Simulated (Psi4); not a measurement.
**revPBE/def2-SVP (core potential) run of SnH3Cl (SMILES [Cl][SnH3])**

Aim: the energy change on altering one bond length of SnH3Cl at revPBE/def2-SVP (core potential), from 2 runs. 

The calculation is run with Psi4 1.11.

12 further runs of the same task are left out: 12 that didn't finish.

### Step 1. The system as given

SnH3Cl: 5 atoms, total charge 0, spin state singlet. As SMILES, `[Cl][SnH3]`. The coordinates come from a PBE0-D4/def2-TZVP relaxation.

Bond lengths: Cl1–Sn2 2.334 Å, Sn2–H3 1.700 Å, Sn2–H4 1.700 Å, Sn2–H5 1.700 Å. Angles: Cl1–Sn2–H3 106.1°, Cl1–Sn2–H4 106.1°, Cl1–Sn2–H5 106.1°, H3–Sn2–H4 112.7°, H3–Sn2–H5 112.7°, H4–Sn2–H5 112.7°.

### Step 2. Energy and gradient at revPBE/def2-SVP (core potential)

calc.py reads:

```python
import psi4

psi4.set_memory(1600000000)
psi4.set_num_threads(1)
psi4.set_output_file('output.dat', False)

molecule = psi4.geometry("""
0 1
Cl    -1.839400     0.332400     1.029900
Sn     0.168900    -0.044500    -0.097500
H     -0.120500     0.362900    -1.722400
H      0.522700    -1.694200     0.111100
H      1.318200     0.969900     0.637400
symmetry c1
""")

psi4.set_options({
    'basis': 'def2-SVP',
    'puream': True,
    'e_convergence': 1e-09,
    'd_convergence': 1e-08,
    'scf_type': 'pk',
    'dft_radial_points': 99,
    'dft_spherical_points': 590,
})

E, wfn = psi4.gradient("revpbe", return_wfn=True)
psi4.oeprop(wfn, "DIPOLE", "MAYER_INDICES", "QUADRUPOLE", title="REVPBE")
print('gradient / Eh bohr^-1')
print(E.np.round(6))
print(f'energy = {wfn.energy():.10f} Eh')
```

On the command line:

```
$ python calc.py
```

output.dat:

```text
Psi4 1.11 release

gradient() will perform analytic gradient computation.

   => Loading Basis Set <=

    Name: DEF2-SVP
    Role: ORBITAL
    Keyword: BASIS

    !!!  WARNING: ECP capability is in beta. Please check occupations closely.  !!!

         ---------------------------------------------------------
                                   SCF
                              RKS Reference
                        1 Threads,   1525 MiB Core
         ---------------------------------------------------------

  ==> Geometry <==

    Molecular point group: c1
    Full point group: C1

    Geometry (in Angstrom), charge = 0, multiplicity = 1:

       Center              X                  Y                   Z               Mass
    ------------   -----------------  -----------------  -----------------  -----------------
         CL          -1.571269345055     0.294882736327     0.882064378292    34.968852682000
         SN           0.437030654945    -0.082017263673    -0.245335621708   119.902201630000
         H            0.147630654945     0.325382736327    -1.870235621708     1.007825032230
         H            0.790830654945    -1.731717263673    -0.036735621708     1.007825032230
         H            1.586330654945     0.932382736327     0.489564378292     1.007825032230

  Running in c1 symmetry.

  Rotational constants: A =      2.08899  B =      0.10916  C =      0.10916 [cm^-1]
  Rotational constants: A =  62626.32730  B =   3272.48303  C =   3272.47960 [MHz]
  Nuclear repulsion =  114.226496944951634

  Charge       = 0
  Multiplicity = 1
  Electrons    = 42
  Nalpha       = 21
  Nbeta        = 21

  ==> Algorithm <==

  SCF Algorithm Type is PK.
  DIIS enabled.
  MOM disabled.
  Fractional occupation disabled.
  Guess Type is SAD.
  Energy threshold   = 1.00e-09
  Density threshold  = 1.00e-08
  Integral threshold = 1.00e-12

  ==> Primary Basis <==

  Basis Set: DEF2-SVP
    Blend: DEF2-SVP
    Number of shells: 27
    Number of basis functions: 59
    Number of Cartesian functions: 62
    Spherical Harmonics?: true
    Max angular momentum: 2

  Core potential: DEF2-SVP
    Number of shells: 4
    Number of ECP primitives: 18
    Number of ECP core electrons: 28
    Max angular momentum: 3

  ==> DFT Potential <==

   => LibXC <=

    Version 7.1.2

   => Composite Functional: REVPBE <=

    revPBE GGA Exchange-Correlation Functional

    Deriv               =              1
    GGA                 =           TRUE
    Meta                =          FALSE

    Exchange Hybrid     =          FALSE
    MP2 Hybrid          =          FALSE

   => Exchange Functionals <=

    1.0000   XC_GGA_X_PBE_R

   => Correlation Functionals <=

    1.0000     XC_GGA_C_PBE

   => LibXC Density Thresholds  <==

    XC_GGA_C_PBE:  1.00E-12
    XC_GGA_X_PBE_R:  1.00E-15

   => Molecular Quadrature <=

    Radial Scheme          =       TREUTLER
    Pruning Scheme         =           NONE
    Nuclear Scheme         =       TREUTLER

    Blocking Scheme        =         OCTREE
    BS radius alpha        =              1
    Pruning alpha          =              1
    Radial Points          =             99
    Spherical Points       =            590
    Total Points           =         276604
    Total Blocks           =           2074
    Max Points             =            256
    Max Functions          =             59
    Weights Tolerance      =       1.00E-15

  ==> Integral Setup <==

  Using in-core PK algorithm.
   Calculation information:
      Number of atoms:                   5
      Number of AO shells:              27
      Number of primitives:             56
      Number of atomic orbitals:        62
      Number of basis functions:        59

      Integral cutoff                 1.00e-12
      Number of threads:                 1

  Performing in-core PK
  Using 3134670 doubles for integral storage.
  We computed 68839 shell quartets total.
  Whereas there are 71631 unique shell quartets.

  ==> DiskJK: Disk-Based J/K Matrices <==

    J tasked:                  Yes
    K tasked:                   No
    wK tasked:                  No
    Memory [MiB]:              739
    Schwarz Cutoff:          1E-12

  Cached 100.0% of DFT collocation blocks in 0.396 [GiB].

  Minimum eigenvalue in the overlap matrix is 2.0649822935E-02.
  Reciprocal condition number of the overlap matrix is 5.3386070565E-03.
    Using symmetric orthogonalization.

  ==> Pre-Iterations <==

  SCF Guess: Superposition of Atomic Densities via on-the-fly atomic UHF (no occupation information).

   -------------------------
    Irrep   Nso     Nmo
   -------------------------
     A         59      59
   -------------------------
    Total      59      59
   -------------------------

  ==> Iterations <==

                        Total Energy        Delta E     RMS |[F,P]|

   @RKS iter SAD:  -674.86861759468616   -6.74869e+02   0.00000e+00
   @RKS iter   1:  -676.04815017902047   -1.17953e+00   5.84650e-03 DIIS/ADIIS
   @RKS iter   2:  -676.06831114011300   -2.01610e-02   5.52041e-03 DIIS/ADIIS
   @RKS iter   3:  -676.12049930696435   -5.21882e-02   8.41586e-04 DIIS/ADIIS
   @RKS iter   4:  -676.12179348159827   -1.29417e-03   2.67201e-04 DIIS/ADIIS
   @RKS iter   5:  -676.12195492748901   -1.61446e-04   5.86675e-05 DIIS
   @RKS iter   6:  -676.12196510783701   -1.01803e-05   6.56273e-06 DIIS
   @RKS iter   7:  -676.12196522874558   -1.20909e-07   9.07723e-07 DIIS
   @RKS iter   8:  -676.12196523102443   -2.27885e-09   1.95696e-07 DIIS
   @RKS iter   9:  -676.12196523112266   -9.82254e-11   4.37928e-08 DIIS
   @RKS iter  10:  -676.12196523112902   -6.36646e-12   1.24398e-08 DIIS
   @RKS iter  11:  -676.12196523112698    2.04636e-12   2.31406e-09 DIIS
  Energy and wave function converged.

  ==> Post-Iterations <==

   Electrons on quadrature grid:
      Ntotal   =   42.0000003190 ; deviation = 3.190e-07

    Orbital Energies [Eh]
    ---------------------

    Doubly Occupied:

       1A   -100.630743     2A     -9.153576     3A     -6.976869
       4A     -6.968704     5A     -6.968704     6A     -4.923103
       7A     -3.306752     8A     -3.301407     9A     -3.301407
      10A     -0.971471    11A     -0.966216    12A     -0.966215
      13A     -0.961964    14A     -0.961964    15A     -0.714415
      16A     -0.480878    17A     -0.317422    18A     -0.316947
      19A     -0.316941    20A     -0.257147    21A     -0.257146

    Virtual:

      22A     -0.050226    23A     -0.019094    24A      0.020082
      25A      0.020091    26A      0.145875    27A      0.175444
      28A      0.175446    29A      0.184979    30A      0.269192
      31A      0.269194    32A      0.399599    33A      0.399601
      34A      0.416021    35A      0.520650    36A      0.637011
      37A      0.660244    38A      0.660256    39A      0.746839
      40A      0.746841    41A      0.767373    42A      0.767378
      43A      0.831151    44A      0.913152    45A      0.913153
      46A      1.185902    47A      1.286078    48A      1.415873
      49A      1.415883    50A      1.464686    51A      1.567275
      52A      1.567282    53A      1.682066    54A      1.852168
      55A      1.852171    56A     14.725485    57A     14.725495
      58A     14.865096    59A     51.688222

    Final Occupation by Irrep:
              A
    DOCC [    21 ]
    NA   [    21 ]
    NB   [    21 ]

  @RKS Final Energy:  -676.12196523112698

   => Energetics <=

    Nuclear Repulsion Energy =            114.2264969449516343
    One-Electron Energy =               -1241.1782914194075147
    Two-Electron Energy =                 498.1988807674392774
    DFT Exchange-Correlation Energy =     -47.3690515241103327
    Empirical Dispersion Energy =           0.0000000000000000
    VV10 Nonlocal Energy =                  0.0000000000000000
    Total Energy =                       -676.1219652311269783

Computation Completed

Properties will be evaluated at   0.000000,   0.000000,   0.000000 [a0]

Properties computed using the SCF density matrix

 Multipole Moments:

 ------------------------------------------------------------------------------------
     Multipole            Electronic (a.u.)      Nuclear  (a.u.)        Total (a.u.)
 ------------------------------------------------------------------------------------

 L = 1.  Multiply by 2.5417464519 to convert [e a0] to [Debye]
 Dipole X            :         28.3209471          -27.5373017            0.7836454
 Dipole Y            :         -5.3147899            5.1677867           -0.1470032
 Dipole Z            :        -15.8984227           15.4585340           -0.4398887
 Magnitude           :                                                    0.9106109

 ------------------------------------------------------------------------------------

	total time  =          4 seconds =       0.07 minutes

         ------------------------------------------------------------
                                   SCF GRAD
         ------------------------------------------------------------

  ==> Geometry <==

    Molecular point group: c1
    Full point group: C1

    Geometry (in Angstrom), charge = 0, multiplicity = 1:

       Center              X                  Y                   Z               Mass
    ------------   -----------------  -----------------  -----------------  -----------------
         CL          -1.571269345055     0.294882736327     0.882064378292    34.968852682000
         SN           0.437030654945    -0.082017263673    -0.245335621708   119.902201630000
         H            0.147630654945     0.325382736327    -1.870235621708     1.007825032230
         H            0.790830654945    -1.731717263673    -0.036735621708     1.007825032230
         H            1.586330654945     0.932382736327     0.489564378292     1.007825032230

  Nuclear repulsion =  114.226496944951634

  ==> Basis Set <==

  Basis Set: DEF2-SVP
    Blend: DEF2-SVP
    Number of shells: 27
    Number of basis functions: 59
    Number of Cartesian functions: 62
    Spherical Harmonics?: true
    Max angular momentum: 2

  Core potential: DEF2-SVP
    Number of shells: 4
    Number of ECP primitives: 18
    Number of ECP core electrons: 28
    Max angular momentum: 3

  ==> DirectJKGrad: Integral-Direct SCF Gradients <==

    Gradient:                    1
    J tasked:                  Yes
    K tasked:                   No
    wK tasked:                  No
    Integrals threads:           1
    Schwarz Cutoff:          1E-12

  ==> DFT Potential <==

   => LibXC <=

    Version 7.1.2

   => Composite Functional: REVPBE <=

    revPBE GGA Exchange-Correlation Functional

    Deriv               =              1
    GGA                 =           TRUE
    Meta                =          FALSE

    Exchange Hybrid     =          FALSE
    MP2 Hybrid          =          FALSE

   => Exchange Functionals <=

    1.0000   XC_GGA_X_PBE_R

   => Correlation Functionals <=

    1.0000     XC_GGA_C_PBE

   => LibXC Density Thresholds  <==

    XC_GGA_C_PBE:  1.00E-12
    XC_GGA_X_PBE_R:  1.00E-15

   => Molecular Quadrature <=

    Radial Scheme          =       TREUTLER
    Pruning Scheme         =           NONE
    Nuclear Scheme         =       TREUTLER

    Blocking Scheme        =         OCTREE
    BS radius alpha        =              1
    Pruning alpha          =              1
    Radial Points          =             99
    Spherical Points       =            590
    Total Points           =         276604
    Total Blocks           =           2074
    Max Points             =            256
    Max Functions          =             59
    Weights Tolerance      =       1.00E-15

  -Total Gradient:
     Atom            X                  Y                   Z
    ------   -----------------  -----------------  -----------------
       1        0.013874922905    -0.002604915324    -0.007789686927
       2       -0.007019470224     0.001334754810     0.003942229961
       3        0.000616858720    -0.001593502606     0.007132820551
       4       -0.002072217128     0.007000611258    -0.000538361468
       5       -0.005405405545    -0.004136371276    -0.002744070742

	total time  =          1 seconds =       0.02 minutes

Properties will be evaluated at   0.000000,   0.000000,   0.000000 [a0]

Properties computed using the REVPBE density matrix

 Multipole Moments:

 ------------------------------------------------------------------------------------
     Multipole            Electronic (a.u.)      Nuclear  (a.u.)        Total (a.u.)
 ------------------------------------------------------------------------------------

 L = 1.  Multiply by 2.5417464519 to convert [e a0] to [Debye]
 Dipole X            :         28.3209471          -27.5373017            0.7836454
 Dipole Y            :         -5.3147899            5.1677867           -0.1470032
 Dipole Z            :        -15.8984227           15.4585340           -0.4398887
 Magnitude           :                                                    0.9106109

 L = 2.  Multiply by 1.3450342976 to convert [e a0^2] to [Debye ang]
 Quadrupole XX       :       -206.2349983          176.1843591          -30.0506392
 Quadrupole XY       :         30.5432017          -30.3817056            0.1614961
 Quadrupole XZ       :         91.3617880          -90.8789544            0.4828336
 Quadrupole YY       :        -49.2200177           19.9990185          -29.2209992
 Quadrupole YZ       :        -17.1460472           17.0554335           -0.0906136
 Quadrupole ZZ       :        -94.7750683           65.3133944          -29.4616739
 Traceless XX        :        -89.4916368           89.0187684           -0.4728684
 Traceless YY        :         67.5233438          -67.1665722            0.3567716
 Traceless ZZ        :         21.9682931          -21.8521962            0.1160969

 ------------------------------------------------------------------------------------

  Mayer Bond Indices:

  Irrep: 1 Size: 5 x 5

                 1                   2                   3                   4                   5

    1     0.00000000000000     1.04512166358586     0.02604556998416     0.02604746648619     0.02604653453404
    2     1.04512166358586     0.00000000000000     0.90226546555779     0.90226267856805     0.90226311944199
    3     0.02604556998416     0.90226546555779     0.00000000000000     0.02610411363172     0.02610545443888
    4     0.02604746648619     0.90226267856805     0.02610411363172     0.00000000000000     0.02610580003190
    5     0.02604653453404     0.90226311944199     0.02610545443888     0.02610580003190     0.00000000000000

  Atomic Valences:

 #  #
 Irrep: 1
      1:    1.123261234590242
      2:    3.751912927153691
      3:    0.980520603612553
      4:    0.980520058717854
      5:    0.980520908446805
```

On the terminal:

```text
gradient / Eh bohr^-1
[[ 0.013875 -0.002605 -0.00779 ]
 [-0.007019  0.001335  0.003942]
 [ 0.000617 -0.001594  0.007133]
 [-0.002072  0.007001 -0.000538]
 [-0.005405 -0.004136 -0.002744]]
energy = -676.1219652311 Eh
```

Wall time 6 s (1 thread of AMD EPYC 9R45 (Zen 5), shared host); peak memory 0.65 GiB.

[end of part 1 of 2]
